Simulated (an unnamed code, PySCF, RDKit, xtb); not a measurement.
# Solving NaNH2SO, step by step, part 2 of 2

Task: start from the formula NaNH2SO, draw up candidate structures, narrow them down in stages, and characterise the one that lies lowest at 298.15 K.

xtb, the unnamed code and PySCF; isolated molecules.

## (10) c654b at CCSD(T)/def2-TZVPP

The input, input.yaml:

```yaml
crystal:
  periodic: [false, false, false]
  atoms:
    - {symbol: "N", position_ang: [-1.227121, -1.733964, 1.560191]}
    - {symbol: Na, position_ang: [-0.108641, 0.082468, 2.278706]}
    - {symbol: O, position_ang: [-2.004107, 0.899011, 1.394634]}
    - {symbol: S, position_ang: [-1.828912, -0.692304, 0.461457]}
    - {symbol: H, position_ang: [-2.905734, 0.912309, 1.739661]}
    - {symbol: H, position_ang: [-2.010236, -2.223262, 2.008863]}
basis:
  gaussian:
    orbitals: def2-TZVPP
correlation:
  method: ccsd_t
  frozen_orbitals: {S: 5, H: 0, Na: 1, "N": 1, O: 1}
```

On the command line:

```console
dft run input.yaml --threads 2 --pin off --max-ram 4350MiB --events-out events.jsonl --progress --plain --runs-dir runs
```

The log of the run, cut to the lines that bear on the results:

```text
Warning: RAYON_NUM_THREADS=2 ignored (pool sized by the plan → 2); use --threads N
Functional definition: HF
  name "HF"
[...]
1089 factors; integrals over basis functions are off by at most 7.0e-4 eV
[...]
mean field -18773.27071596 eV, -689.9049738316 hartree, gradient 2.7e-6 eV, S^2 0.000000; 0 other end points of the search recorded, 0 dependent functions left out
8 core orbitals not correlated: weight in the atoms' cores, before any rotation towards them, 1.000 or more for the frozen orbitals, at most 0.000 for the correlated occupied ones
reference -18773.27071596 eV, -689.9049738316 hartree; 14, 14 occupied and 142, 142 virtual orbitals, 1089 factors
second order -22.34519929 eV of doubles, -0.00000000 eV of singles
cycle   1  -22.14104244 eV  change    2.0e-1 eV  update   1.2e-1
[...]
cycle  13  -22.82176844 eV  change    2.0e-6 eV  update   8.3e-6
perturbative correction -0.93347805 eV, -0.0343046855 hartree
Total energy: -18797.02596245 eV, -690.7779630383 hartree
```

Wall time 46 s (2 threads of Arm Neoverse V1, shared host); peak memory 1.4 GiB.

## (11) Free energies and the winner

Energies in kcal/mol from c508a; G adds the thermal terms to the CCSD(T)/def2-TZVPP energy.

```csv
label,SMILES,spin,PBE0-D3(BJ)/def2-SVP,HF/def2-TZVPP,MP2/def2-TZVPP,CCSD(T)/def2-TZVPP,G,share at equilibrium,T1
c508a,[NH2]1[Na][O][S]1 ‡,singlet,0.0,0.0,0.0,0.0,0.0,100.0 %,0.015
c654b,[NH]1[Na]2[OH][S]12 ‡,singlet,6.6,13.8,6.8,7.3,6.4,< 0.1 %,0.016
c303a,[NH]1[Na]2[O][SH]12 ‡,singlet,15.9,9.8,6.5,8.1,6.7,< 0.1 %,0.016
```

‡ marks the bonded skeleton alone, with all bonds drawn single: no Lewis structure was assigned that passes a check against the bond lengths.

Lowest found: c508a, `[NH2]1[Na][O][S]1` ‡, a singlet of point group Cs. Bond lengths: N1–Na2 2.379 Å, Na2–O3 2.066 Å, N1–S4 1.797 Å, Na2–S4 2.844 Å, O3–S4 1.598 Å, N1–H5 1.022 Å, N1–H6 1.022 Å. Some angles: N1–Na2–O3 72.5°, N1–Na2–S4 39.0°, O3–Na2–S4 33.5°, Na2–N1–S4 84.6°, Na2–O3–S4 101.0°, N1–S4–Na2 56.4°, N1–S4–O3 101.9°, Na2–S4–O3 45.5°, Na2–N1–H5 120.8°, Na2–N1–H6 120.8°.

```xyz
6

N    -2.1210   -1.0775    1.7220
Na   -1.7882    0.3567   -0.1466
O    -0.5926    1.0488    1.3902
S    -0.9325   -0.0062    2.5408
H    -3.0076   -1.0795    2.2294
H    -1.7825   -2.0413    1.7094
```

‡ marks the bonded skeleton alone, with all bonds drawn single: no Lewis structure was assigned that passes a check against the bond lengths.

## (12) Density, orbitals and dipole (PBE0/def2-TZVPD)

The input, input.yaml:

```yaml
crystal:
  periodic: [false, false, false]
  atoms:
    - {symbol: N, position_ang: [-2.120990, -1.077504, 1.722021]}
    - {symbol: Na, position_ang: [-1.788219, 0.356655, -0.146594]}
    - {symbol: O, position_ang: [-0.592610, 1.048767, 1.390202]}
    - {symbol: S, position_ang: [-0.932517, -0.006231, 2.540762]}
    - {symbol: H, position_ang: [-3.007628, -1.079539, 2.229410]}
    - {symbol: H, position_ang: [-1.782528, -2.041277, 1.709448]}
basis:
  gaussian:
    orbitals: def2-TZVPD
hamiltonian:
  xc: {name: PBE0}
output:
  forces: true
  orbitals: {seedname: orbitals}
```

On the command line:

```console
dft run input.yaml --threads 2 --pin off --max-ram 4350MiB --events-out events.jsonl --progress --plain --runs-dir runs
```

The log of the run, cut to the lines that bear on the results:

```text
Warning: RAYON_NUM_THREADS=2 ignored (pool sized by the plan → 2); use --threads N
[... 2 set-up lines as earlier in the session ...]
[...]
1110 factors; their error is unknown
[...]
mean field -18813.03435346 eV, -691.3662605568 hartree, gradient 1.9e-5 eV, S^2 0.000000; 0 other end points of the search recorded, 0 dependent functions left out
[...]
reference -18813.03440755 eV, -691.3662625448 hartree; 22, 22 occupied and 154, 154 virtual orbitals, 1110 factors
Total energy: -18813.03440755 eV, -691.3662625448 hartree
Atom 0 at    -2.120990    -1.077504     1.722021 Å, force     0.053112    -0.092375     0.296084 eV/Å
Atom 1 at    -1.788219     0.356655    -0.146594 Å, force    -0.093493    -0.062167    -0.105296 eV/Å
Atom 2 at    -0.592610     1.048767     1.390202 Å, force    -0.079854    -0.513334     0.761378 eV/Å
Atom 3 at    -0.932517    -0.006231     2.540762 Å, force    -0.111633     0.309660    -0.835828 eV/Å
Atom 4 at    -3.007628    -1.079539     2.229410 Å, force     0.262426     0.064122    -0.120346 eV/Å
Atom 5 at    -1.782528    -2.041277     1.709448 Å, force    -0.030558     0.294094     0.004008 eV/Å
Dipole moment:    -0.875634    -0.449554    -1.231569 e Å
```

Run time: 4.5 s. Hardware: 2 threads of Arm Neoverse V1, shared host.

## (13) Frequencies after a tight-binding relaxation (GFN2-xTB)

The input, start.xyz:

```xyz
6
c508a
N     -2.120990    -1.077504     1.722021
Na    -1.788219     0.356655    -0.146594
O     -0.592610     1.048767     1.390202
S     -0.932517    -0.006231     2.540762
H     -3.007628    -1.079539     2.229410
H     -1.782528    -2.041277     1.709448
```

On the command line:

```console
xtb start.xyz --gfn 2 --ohess tight
```

The log of the run, cut to the lines that bear on the results:

```text
* xtb version 6.7.1
[...]
          :  # basis functions                  24          :
[...]
          :  # electrons                        20          :
[...]
          :  Hamiltonian                  GFN2-xTB          :
[...]
          :  net charge                          0          :
          :  unpaired electrons                  0          :
[...]
   *** convergence criteria satisfied after 19 iterations ***
[...]
   *** GEOMETRY OPTIMIZATION CONVERGED AFTER 10 ITERATIONS ***
[...]
   *** convergence criteria satisfied after 3 iterations ***
[...]
         ::                     SUMMARY                     ::
         :::::::::::::::::::::::::::::::::::::::::::::::::::::
         :: total energy             -11.476432346616 Eh    ::
         :: gradient norm              0.000081050375 Eh/a0 ::
         :: HOMO-LUMO gap              0.213971528626 eV    ::
         ::.................................................::
         :: SCC energy               -11.530803640902 Eh    ::
         :: -> isotropic ES            0.116256039441 Eh    ::
         :: -> anisotropic ES         -0.007157112342 Eh    ::
         :: -> anisotropic XC          0.007066760060 Eh    ::
         :: -> dispersion             -0.002816592470 Eh    ::
         :: repulsion energy           0.054371294286 Eh    ::
         :: add. restraining           0.000000000000 Eh    ::
         :: total charge               0.000000000000 e     ::
         :::::::::::::::::::::::::::::::::::::::::::::::::::::
[...]
        10        1.9686           -0.2771781              -7.5424 (HOMO)
        11        0.0314           -0.2693144              -7.3284 (LUMO)
[...]
     #   Z          covCN         q      C6AA      α(0)
     1   7          3.236    -0.360    29.249     8.033
     2  11          1.981     0.717    67.976    26.681
     3   8          1.515    -0.594    25.139     6.762
     4  16          2.483    -0.081   144.421    20.226
     5   1          0.861     0.159     1.342     1.814
     6   1          0.861     0.159     1.342     1.814
[...]
          | TOTAL ENERGY              -11.476432346613 Eh   |
          | TOTAL ENTHALPY            -11.440769147132 Eh   |
          | TOTAL FREE ENERGY         -11.477312356809 Eh   |
          | GRADIENT NORM               0.000080807167 Eh/α |
[...]
```

## (14) Electronic excitations (TD-B3LYP/def2-SVPD)

An in-house driver calls PySCF's response routines at TD-B3LYP/def2-SVPD; it has no typed input.

The log of the run:

```text
coarse grid: 6640 points
cycle   1  E = -691.1800654552  dE =  3.778e-01  |g| = 9.126e-01  |ddm| = 2.717e+00
cycle   2  E = -687.3387838771  dE =  3.841e+00  |g| = 3.173e+00  |ddm| = 6.088e+00
cycle   3  E = -691.3337827407  dE = -3.995e+00  |g| = 3.305e-01  |ddm| = 5.970e+00
cycle   4  E = -691.3377179674  dE = -3.935e-03  |g| = 3.482e-01  |ddm| = 6.630e-01
cycle   5  E = -691.3647214801  dE = -2.700e-02  |g| = 4.810e-02  |ddm| = 3.613e-01
cycle   6  E = -691.3652302685  dE = -5.088e-04  |g| = 1.635e-02  |ddm| = 6.858e-02
cycle   7  E = -691.3652939864  dE = -6.372e-05  |g| = 2.775e-03  |ddm| = 2.407e-02
cycle   8  E = -691.3652963618  dE = -2.375e-06  |g| = 6.315e-04  |ddm| = 5.424e-03
final grid: 56008 points
cycle   9  E = -691.4336457509  dE = -1.467e-05  |g| = 4.768e-03  |ddm| = 2.734e-02
cycle  10  E = -691.4336278980  dE =  1.785e-05  |g| = 1.035e-02  |ddm| = 1.122e-02
cycle  11  E = -691.4336502350  dE = -2.234e-05  |g| = 8.662e-04  |ddm| = 8.323e-03
cycle  12  E = -691.4336503799  dE = -1.449e-07  |g| = 2.939e-04  |ddm| = 8.694e-04
cycle  13  E = -691.4336503988  dE = -1.885e-08  |g| = 6.072e-05  |ddm| = 3.657e-04
cycle  14  E = -691.4336503998  dE = -1.071e-09  |g| = 1.627e-05  |ddm| = 1.000e-04
cycle  15  E = -691.4336503999  dE = -5.889e-11  |g| = 4.337e-06  |ddm| = 2.293e-05
converged SCF energy = -691.4336503999

Static polarisability (au): isotropic 49.686, principal 42.326 53.095 53.638

Singlet excitations
state   eV       nm        f      main configurations
  1   1.6469    752.8   0.00123   H->L 0.99
  2   2.7401    452.5   0.00330   H->L+1 0.96
  3   3.2037    387.0   0.01146   H->L+2 0.99
  4   3.4518    359.2   0.00258   H->L+3 0.94
  5   3.9802    311.5   0.00142   H->L+4 0.77
  6   4.1801    296.6   0.01109   H->L+5 0.81, H->L+6 0.13
  7   4.3982    281.9   0.05856   H-1->L 0.97
  8   4.5849    270.4   0.00024   H->L+6 0.78, H->L+4 0.14

Triplet excitations (Tamm-Dancoff, eV): 1.6255 2.5437 3.1983
```

The roots found:

| excited state | energy (eV) | strength |
| --- | --- | --- |
| 1 | 1.647 | 0.0012 |
| 2 | 2.740 | 0.0033 |
| 3 | 3.204 | 0.0115 |
| 4 | 3.452 | 0.0026 |
| 5 | 3.980 | 0.0014 |
| 6 | 4.180 | 0.0111 |
| 7 | 4.398 | 0.0586 |
| 8 | 4.585 | 0.0002 |

## (15) NMR shieldings (GIAO PBE0/pcSseg-1)

An in-house driver calls PySCF's response routines at GIAO PBE0/pcSseg-1; it has no typed input.

The log of the run:

```text
coarse grid: 6640 points
cycle   1  E = -691.0460450569  dE =  3.759e-01  |g| = 8.983e-01  |ddm| = 2.283e+00
cycle   2  E = -688.4764285345  dE =  2.570e+00  |g| = 2.813e+00  |ddm| = 3.639e+00
cycle   3  E = -691.1829235823  dE = -2.706e+00  |g| = 3.378e-01  |ddm| = 3.449e+00
cycle   4  E = -691.1958508549  dE = -1.293e-02  |g| = 2.791e-01  |ddm| = 4.121e-01
cycle   5  E = -691.2119370725  dE = -1.609e-02  |g| = 3.400e-02  |ddm| = 2.011e-01
cycle   6  E = -691.2121726576  dE = -2.356e-04  |g| = 8.905e-03  |ddm| = 3.446e-02
cycle   7  E = -691.2121893840  dE = -1.673e-05  |g| = 2.381e-03  |ddm| = 1.026e-02
cycle   8  E = -691.2121907394  dE = -1.355e-06  |g| = 5.669e-04  |ddm| = 3.186e-03
final grid: 56008 points
cycle   9  E = -691.2457149388  dE = -1.067e-05  |g| = 1.036e-02  |ddm| = 1.494e-02
cycle  10  E = -691.2456592444  dE =  5.569e-05  |g| = 1.946e-02  |ddm| = 1.972e-02
cycle  11  E = -691.2457341214  dE = -7.488e-05  |g| = 1.773e-03  |ddm| = 1.430e-02
cycle  12  E = -691.2457346573  dE = -5.359e-07  |g| = 4.458e-04  |ddm| = 1.397e-03
cycle  13  E = -691.2457346988  dE = -4.155e-08  |g| = 8.829e-05  |ddm| = 3.531e-04
cycle  14  E = -691.2457347002  dE = -1.416e-09  |g| = 1.728e-05  |ddm| = 7.042e-05
cycle  15  E = -691.2457347003  dE = -7.151e-11  |g| = 5.266e-06  |ddm| = 2.230e-05
converged SCF energy = -691.2457347003

GIAO shielding tensors (ppm)
atom      isotropic    diamagn.    paramagn.     s11        s22        s33       span
  0 N      184.222     319.527    -135.305     86.221    208.651    257.794    171.573
  1 Na     566.924     628.374     -61.450    538.823    564.813    597.135     58.312
  2 O      186.242     393.716    -207.474   -127.002     22.879    662.849    789.851
  3 S     -193.390    1051.390   -1244.780   -491.606    -96.954      8.390    499.996
  4 H       27.504      30.274      -2.770     20.962     24.804     36.746     15.784
  5 H       27.504      31.150      -3.646     20.962     24.804     36.746     15.784
```

Isotropic shieldings (absolute, not shifts):

```csv
atoms,shielding (ppm)
N1,184.2
Na2,566.9
O3,186.2
S4,-193.4
H5,27.50
H6,27.50
```

## (16) The cation at the same geometry (PBE0/def2-TZVPD)

Changes to input.yaml since step 12:

```diff
@@ -12,6 +12,7 @@
     orbitals: def2-TZVPD
+total_charge: 1
+magnetization:
+  spin_polarized: true
+  initial_magnetization: 1
 hamiltonian:
   xc: {name: PBE0}
-output:
-  forces: true
-  orbitals: {seedname: orbitals}
```

On the command line:

```console
dft run input.yaml --threads 2 --pin off --max-ram 4350MiB --events-out events.jsonl --progress --plain --runs-dir runs
```

The log of the run:

```text
Warning: RAYON_NUM_THREADS=2 ignored (pool sized by the plan → 2); use --threads N
[... 2 set-up lines as earlier in the session ...]
  parameter a = 0.25
  parameter kappa = 0.804
  parameter beta = 0.06672455060314922
  exchange = (1 - a)*pbe_x(kappa = kappa, mu = beta*pi^2/3) + a*exact_x
  correlation = pbe_c(beta = beta)
1110 factors; their error is unknown
mean field evaluation 1: about -18785.2411 eV, gradient 7.8e1 eV
mean field evaluation 2: about -18690.7238 eV, gradient 1.5e2 eV
mean field evaluation 4: about -18804.5131 eV, gradient 2.4e1 eV
mean field evaluation 8: about -18806.6916 eV, gradient 2.8e-1 eV
mean field evaluation 16: about -18806.7514 eV, gradient 1.8e-4 eV
mean field -18806.75135240 eV, -691.1353645267 hartree, gradient 8.7e-5 eV, S^2 0.757908; 0 other end points of the search recorded, 0 dependent functions left out
reference -18806.75138949 eV, -691.1353658899 hartree; 22, 21 occupied and 154, 155 virtual orbitals, 1110 factors
Total energy: -18806.75138949 eV, -691.1353658899 hartree
```

It took 5.7 s on 2 threads of Arm Neoverse V1, shared host; peak memory 0.5 GiB.

Difference from the parent: 6.28 eV.

## (17) The anion at the same geometry (PBE0/def2-TZVPD)

Changes to input.yaml since step 16:

```diff
@@ -12,3 +12,7 @@
     orbitals: def2-TZVPD
-total_charge: 1
+scf:
+  lower_state_search: off
+hamiltonian:
+  xc: {name: PBE0}
+total_charge: -1
 magnetization:
@@ -16,3 +20 @@
   initial_magnetization: 1
-hamiltonian:
-  xc: {name: PBE0}
```

On the command line:

```console
dft run input.yaml --threads 2 --pin off --max-ram 4350MiB --events-out events.jsonl --progress --plain --runs-dir runs
```

The log of the run, cut to the lines that bear on the results:

```text
Warning: RAYON_NUM_THREADS=2 ignored (pool sized by the plan → 2); use --threads N
[... 2 set-up lines as earlier in the session ...]
[...]
1110 factors; their error is unknown
[...]
mean field -18813.44884448 eV, -691.3814928209 hartree, gradient 3.7e-6 eV, S^2 0.750091; 0 other end points of the search recorded, 0 dependent functions left out
reference -18813.44890151 eV, -691.3814949170 hartree; 23, 22 occupied and 153, 154 virtual orbitals, 1110 factors
Total energy: -18813.44890151 eV, -691.3814949170 hartree
Checks for a lower state left out: stability, starts, cluster_reference, orbital_swaps, neighbouring_geometries, increment
```

Run time: 5.1 s. Hardware: 2 threads of Arm Neoverse V1, shared host.

Parent less the species with the added electron: 0.41 eV.

## (18) The triplet at the same geometry (PBE0/def2-TZVPD)

The input, input.yaml:

```yaml
crystal:
  periodic: [false, false, false]
  atoms:
    - symbol: "N"
      position_ang: [-2.120990, -1.077504, 1.722021]
    - symbol: Na
      position_ang: [-1.788219, 0.356655, -0.146594]
    - symbol: O
      position_ang: [-0.592610, 1.048767, 1.390202]
    - symbol: S
      position_ang: [-0.932517, -0.006231, 2.540762]
    - symbol: H
      position_ang: [-3.007628, -1.079539, 2.229410]
    - symbol: H
      position_ang: [-1.782528, -2.041277, 1.709448]
basis:
  gaussian:
    orbitals: def2-TZVPD
magnetization:
  spin_polarized: true
  initial_magnetization: 2
hamiltonian:
  xc: pbe0
```

On the command line:

```console
dft run input.yaml --threads 2 --pin off --max-ram 4350MiB --events-out events.jsonl --progress --plain --runs-dir runs
```

The log of the run, cut to the lines that bear on the results:

```text
Warning: RAYON_NUM_THREADS=2 ignored (pool sized by the plan → 2); use --threads N
[... 7 set-up lines as earlier in the session ...]
1110 factors; their error is unknown
mean field evaluation 1: about -18798.6400 eV, gradient 5.6e1 eV
mean field evaluation 2: about -18736.9234 eV, gradient 1.2e2 eV
mean field evaluation 4: about -18809.2325 eV, gradient 1.8e1 eV
mean field evaluation 8: about -18810.7451 eV, gradient 5.0e-1 eV
mean field evaluation 16: about -18810.8092 eV, gradient 6.1e-3 eV
mean field evaluation 32: about -18810.7379 eV, gradient 1.3e0 eV
mean field -18810.80915909 eV, -691.2844861721 hartree, gradient 2.8e-5 eV, S^2 2.008263; 3 other end points of the search recorded, 0 dependent functions left out
reference -18810.80920555 eV, -691.2844878794 hartree; 23, 21 occupied and 153, 155 virtual orbitals, 1110 factors
Total energy: -18810.80920555 eV, -691.2844878794 hartree
```

Run time: 11 s. Hardware: 2 threads of Arm Neoverse V1, shared host; peak memory 0.53 GiB.

It lies 2.23 eV above the singlet.

## (19) Stability of the closed-shell solution (PBE0/def2-SVP)

The input, job.py:

```python
from pyscf import gto, dft

mol = gto.Mole()
mol.atom = '''
N     -2.120990    -1.077504     1.722021
Na    -1.788219     0.356655    -0.146594
O     -0.592610     1.048767     1.390202
S     -0.932517    -0.006231     2.540762
H     -3.007628    -1.079539     2.229410
H     -1.782528    -2.041277     1.709448
'''
mol.charge = 0
mol.max_memory = 3100
mol.verbose = 3
mol.spin = 0
mol.basis = 'def2-svp'
mol.build()

myscf = dft.RKS(mol, xc='pbe0')
myscf = myscf.density_fit(auxbasis='def2-universal-jkfit')
myscf.grids.level = 3
myscf.max_cycle = 100
myscf.kernel()
if not myscf.converged:
    myscf = myscf.newton().run(myscf.mo_coeff, myscf.mo_occ)

e_final = myscf.e_tot
print(f'total energy: {e_final:.8f} hartree')
mo_i, mo_e, stable_i, stable_e = myscf.stability(internal=True, external=True, return_status=True)
print('stable: internal', stable_i, 'external', stable_e)
```

On the command line:

```console
OMP_NUM_THREADS=2 python job.py
```

The log of the run:

```text
converged SCF energy = -690.992657651389
total energy: -690.99265765 hartree
<class 'pyscf.df.df_jk.DFRKS'> wavefunction is stable in the internal stability analysis
<class 'pyscf.df.df_jk.DFRKS'> wavefunction is stable in the real -> complex stability analysis
<class 'pyscf.df.df_jk.DFRKS'> wavefunction is stable in the RHF/RKS -> UHF/UKS stability analysis
stable: internal True external True
```

## (20) Summary of results

This closing draws on all 2 parts.

| quantity | value |
| --- | --- |
| lowest structure found | [NH2]1[Na][O][S]1 ‡, singlet, Cs |
| next finalist | [NH]1[Na]2[OH][S]12 ‡, singlet, 6.4 kcal/mol higher in G |
| share at equilibrium, among the finalists | 100.0 % |
| funnel | 81 starts, 30 minima at GFN2-xTB, 9 screening runs, 5 relaxed, 3 ranked |
| harmonic wavenumbers, lowest and highest (PBE0-D3(BJ)/def2-SVP) | 98 and 3579 cm⁻¹ |
| rotational constants, same geometry | 0.2753, 0.1524, 0.09965 cm⁻¹ |
| dipole moment (PBE0/def2-TZVPD) | 7.57 D |
| HOMO energy (PBE0/def2-TZVPD) | -4.02 eV |
| LUMO energy (PBE0/def2-TZVPD) | -1.17 eV |
| HOMO–LUMO gap (PBE0/def2-TZVPD) | 2.85 eV |
| lowest excitation (TD-B3LYP/def2-SVPD) | 1.65 eV (f = 0.001) |
| strongest of the states computed, same level | 4.40 eV (f = 0.059) |
| lowest triplet excitation, same level, Tamm-Dancoff | 1.63 eV |
| vertical ionisation energy | 6.28 eV |
| vertical electron affinity | 0.41 eV |
| vertical triplet less singlet | +2.23 eV |

**Reading.** `[NH2]1[Na][O][S]1` ‡ comes out lowest. Among the finalists first place is clear (6.4 kcal/mol); structures outside the list aren't covered. PBE0-D3(BJ)/def2-SVP, HF/def2-TZVPP and MP2/def2-TZVPP already put its bonding pattern lowest among the structures in one piece. The search is not exhaustive (a finite list of starts, one conformer a finalist), so a lower isomer can't be ruled out. Patterns outside the rules of the enumeration were met only by chance. Bonds to the alkali or alkaline-earth atom are largely ionic, and its place along soft bends is ill-defined. The lowest isomer need not be the one that is made and kept in a bottle, which depends on barriers.

‡ marks the bonded skeleton alone, with all bonds drawn single: no Lewis structure was assigned that passes a check against the bond lengths.
